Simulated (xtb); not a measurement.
**One shape, several levels: [BNH4O2]+ (SMILES [NH2+]B(O)O)**

Aim: a comparison of 3 runs (GFN-FF, GFN2-xTB, GFN1-xTB) of [BNH4O2]+. 

The calculation is run with xtb 6.7.1 later snapshot.

1 further run of the same task is left out (set aside as unsound or not needed).

### Step 1. The system as given

[BNH4O2]+ has 8 atoms, charge +1, and is taken as a doublet. SMILES: `[NH2+]B(O)O`. Geometry: relaxed at GFN2-xTB. This is one conformer, not always the lowest.

Bond lengths: N1–B2 1.463 Å, B2–O3 1.330 Å, B2–O4 1.344 Å, N1–H5 1.017 Å, N1–H6 1.015 Å, O3–H7 0.961 Å, O4–H8 0.966 Å. Angles: N1–B2–O3 124.2°, N1–B2–O4 112.7°, O3–B2–O4 123.0°, B2–N1–H5 119.2°, B2–N1–H6 126.2°, B2–O3–H7 126.5°, B2–O4–H8 120.6°, H5–N1–H6 114.5°.

### Step 2. Energy and forces at GFN-FF (run 1)

Contents of .CHRG:

```
1
```

Contents of .UHF:

```
1
```

Contents of mol.xyz:

```xyz
8

N     -0.570470     1.019260    -0.132130
B      0.081700    -0.277950     0.047760
O      1.375800    -0.500400    -0.162470
O     -0.769100    -1.234940     0.457390
H     -1.564340     1.106590     0.063170
H     -0.122090     1.880450    -0.429380
H      2.024690     0.141740    -0.461290
H     -0.456180    -2.134760     0.616960
```

Launch:

```
xtb --gff --grad -- mol.xyz > xtb.out
```

Log:

```text
* xtb version 6.7.1
[...]
         ::                     SUMMARY                     ::
         :::::::::::::::::::::::::::::::::::::::::::::::::::::
         :: total energy               0.368361520052 Eh    ::
         :: gradient norm              0.046833205916 Eh/a0 ::
         ::.................................................::
         :: bond energy               -0.968707444793 Eh    ::
         :: angle energy               0.008004463302 Eh    ::
         :: torsion energy             0.000003091448 Eh    ::
         :: repulsion energy           0.071417274116 Eh    ::
         :: electrostat energy         1.259393724540 Eh    ::
         :: dispersion energy         -0.001744439624 Eh    ::
         :: HB energy                  0.000000000000 Eh    ::
         :: XB energy                  0.000000000000 Eh    ::
         :: bonded atm energy         -0.000005148938 Eh    ::
         :: external energy            0.000000000000 Eh    ::
         :: add. restraining           0.000000000000 Eh    ::
         :: total charge               1.000000000000 e     ::
[...]
molecular dipole:
                 x           y           z       tot (Debye)
 q only:        0.207       0.532      -0.168       1.512
           -------------------------------------------------
          | TOTAL ENERGY                0.368361520052 Eh   |
          | GRADIENT NORM               0.046833205916 Eh/α |
           -------------------------------------------------
########################################################################
[WARNING] Runtime exception occurred
-1- gfnff_setup: Could not read topology file.
########################################################################
[...]
```

Standard error:

```text
normal termination of xtb
```

Run time: 0.013 s. Hardware: 1 thread of Arm Neoverse V1, shared host.

### Step 3. Energy and gradient at GFN2-xTB (run 2)

Contents of xcontrol:

```
$chrg 1
$spin 1
$end
```

Contents of coord:

```
$coord
     -1.078032062315      1.926122249786     -0.249689512847  n
      0.154390624382     -0.525249376340      0.090253319712  b
      2.599885202260     -0.945618952763     -0.307023803468  o
     -1.453388362450     -2.333698380345      0.864341832143  o
     -2.956174165797      2.091152032250      0.119373999293  h
     -0.230716662556      3.553535491053     -0.811410603392  h
      3.826109587269      0.267849780904     -0.871711764029  h
     -0.862055263532     -4.034111741806      1.165885429849  h
$end
```

Launch:

```
xtb coord --json -I xcontrol --grad > coord.out 2> xtb.err
```

Log:

```text
* xtb version 6.7.1
[...]
          :  # basis functions                  20          :
[...]
          :  # electrons                        23          :
[...]
          :  Hamiltonian                  GFN2-xTB          :
[...]
          :  net charge                          1          :
          :  unpaired electrons                  1          :
[...]
   *** convergence criteria satisfied after 19 iterations ***
[...]
         ::                     SUMMARY                     ::
         :::::::::::::::::::::::::::::::::::::::::::::::::::::
         :: total energy             -13.885750151167 Eh    ::
         :: gradient norm              0.000675060193 Eh/a0 ::
         :: HOMO-LUMO gap              8.854164775721 eV    ::
         ::.................................................::
         :: SCC energy               -13.998963920030 Eh    ::
         :: -> isotropic ES            0.156736500602 Eh    ::
         :: -> anisotropic ES         -0.009311977068 Eh    ::
         :: -> anisotropic XC          0.007136503533 Eh    ::
         :: -> dispersion             -0.002119796946 Eh    ::
         :: repulsion energy           0.113213768863 Eh    ::
         :: add. restraining           0.000000000000 Eh    ::
         :: total charge               1.000000000000 e     ::
         :::::::::::::::::::::::::::::::::::::::::::::::::::::
[...]
        12        1.1990           -0.6902408             -18.7824 (HOMO)
        13                         -0.3648563              -9.9282 (LUMO)
[...]
          | TOTAL ENERGY              -13.885750151167 Eh   |
          | GRADIENT NORM               0.000675060193 Eh/α |
          | HOMO-LUMO GAP               8.854164775721 eV   |
           -------------------------------------------------
[...]
```

Standard error:

```text
normal termination of xtb
```

It took 0.026 s on 1 thread of Arm Neoverse V1, shared host.

### Step 4. Energy and gradient at GFN1-xTB (run 3)

Contents of start.xyz:

```xyz
8

N     -0.57047000     1.01926000    -0.13213000
B      0.08170000    -0.27795000     0.04776000
O      1.37580000    -0.50040000    -0.16247000
O     -0.76910000    -1.23494000     0.45739000
H     -1.56434000     1.10659000     0.06317000
H     -0.12209000     1.88045000    -0.42938000
H      2.02469000     0.14174000    -0.46129000
H     -0.45618000    -2.13476000     0.61696000
```

Launch:

```
xtb start.xyz --gfn1 --json --chrg 1 --uhf 1 --grad --parallel 1 > xtb.out 2> xtb.err
```

Log:

```text
* xtb version 6.7.1
[...]
          :  # basis functions                  24          :
[...]
          :  # electrons                        23          :
[...]
          :  Hamiltonian                  GFN1-xTB          :
[...]
          :  net charge                          1          :
          :  unpaired electrons                  1          :
[...]
   *** convergence criteria satisfied after 13 iterations ***
[...]
         ::                     SUMMARY                     ::
         :::::::::::::::::::::::::::::::::::::::::::::::::::::
         :: total energy             -15.730622023557 Eh    ::
         :: gradient norm              0.040070946229 Eh/a0 ::
         :: HOMO-LUMO gap              9.448787771385 eV    ::
         ::.................................................::
         :: SCC energy               -15.864280338914 Eh    ::
         :: -> electrostatic           0.183804242870 Eh    ::
         :: repulsion energy           0.135267073726 Eh    ::
         :: dispersion energy         -0.001608758369 Eh    ::
         :: halogen bond corr.         0.000000000000 Eh    ::
         :: add. restraining           0.000000000000 Eh    ::
         :: total charge               1.000000000000 e     ::
         :::::::::::::::::::::::::::::::::::::::::::::::::::::
[...]
        12        1.0010           -0.7312536             -19.8984 (HOMO)
        13                         -0.3840171             -10.4496 (LUMO)
[...]
          | TOTAL ENERGY              -15.730622023557 Eh   |
          | GRADIENT NORM               0.040070946229 Eh/α |
          | HOMO-LUMO GAP               9.448787771385 eV   |
           -------------------------------------------------
[...]
```

Standard error:

```text
normal termination of xtb
```

Wall time 0.022 s (1 thread of Arm Neoverse V1, shared host).

### Step 5. The series

```tsv
run	level	energy (Eh)	dispersion energy (kJ/mol)	largest force (eV/Å)	wall time
1	GFN-FF	0.368362	-4.58	1.591	0.013 s
2	GFN2-xTB	-13.885750	-5.57	0.023	0.026 s
3	GFN1-xTB	-15.730622	-4.22	1.643	0.022 s
```

### Step 6. Outcome

| quantity | value |
| --- | --- |
| run 3: total energy | -15.73062 Eh |
| run 3: HOMO energy (partly filled) | -19.90 eV |
| run 3: LUMO energy | -10.45 eV |
| run 3: dispersion energy | -4.22 kJ/mol |
| run 3: largest force on an atom | 1.643 eV/Å |

**Reading.** Force-field and semi-empirical energies have zeros of their own, so their totals don't compare. All runs together took 0.061 s, the longest 0.026 s.
